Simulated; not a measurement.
# Sm2I: the cost of one run

Method: DFT PBE, scalar-relativistic, plane waves, PAW; 4f electrons in the core of a trivalent norm-conserving potential.

2 further runs of the same task are left out: 2 that didn't finish. Runs told in other sessions of the task aren't counted.

**1. The starting structure**

It takes space group C2/m (No. 12, monoclinic). Conventional cell: a = 6.909 Å, b = 4.057 Å, c = 6.941 Å, α = 90.00°, β = 90.67°, γ = 90.00°. Around Sm (site symmetry m) lie 3 I at 2.80 to 2.81 Å. I (site symmetry 2/m) has 6 Sm at 2.80 to 2.81 Å in its first shell of neighbours.

Cell or atoms stand a little off a more symmetric structure (P-3m1 at a tolerance of 0.3 Å), so results at this geometry aren't those of that ideal crystal.

Coordinates:

```
CELL_PARAMETERS angstrom
3.45465 -2.02843 0.00000
3.45465 2.02843 0.00000
-0.08141 0.00000 6.94099
ATOMIC_POSITIONS crystal
Sm 0.66556 0.66556 0.72634
Sm 0.33444 0.33444 0.27366
I 0.00000 0.00000 0.50000
```

A structure generator made this guess: species swapped into a database cell of FeCl2 (C2/m, No. 12), with I on the Fe sites and Sm on the Cl sites. The dimensions are guesses.

**2. Probe: one point on a coarse mesh**

Input file input.yaml:

```yaml
crystal:
  lattice:
    - [3.45464708, -2.02843079, 0.0]
    - [3.45464708, 2.02843079, 0.0]
    - [-0.08141229, 0.0, 6.94099091]
  atoms:
    - { symbol: Sm, position: [0.66555905, 0.66555905, 0.7263394] }
    - { symbol: Sm, position: [0.33444095, 0.33444095, 0.2736606] }
    - { symbol: I, position: [0.0, 0.0, 0.5] }
basis:
  ecutwfc: 690
kpoints:
  mp_grid: { grid: [6, 6, 4] }
hamiltonian:
  xc: pbe
  pseudopotentials:
    kind: paw
    paw: { Sm: "pseudopotentials/pbe/nc/lanthanide_3plus/Sm.nc.paw" }
scf:
  occupations: { method: gaussian, width: 0.1 }
  lower_state_search: "off"
output:
  forces: true
  stress: true
  eigenvalues: true
```

Run with:

```console
$ dft run input.yaml --threads 1 --pin off --max-ram 2560MiB --backend cpu --events-out ev --progress --plain --runs-dir out
```

Q: Estimate wall time and peak memory on 1 thread of Intel Xeon at 2.50GHz (Skylake/Cascade Lake), shared host.

About 25 s, with a peak of 0.5 GiB.
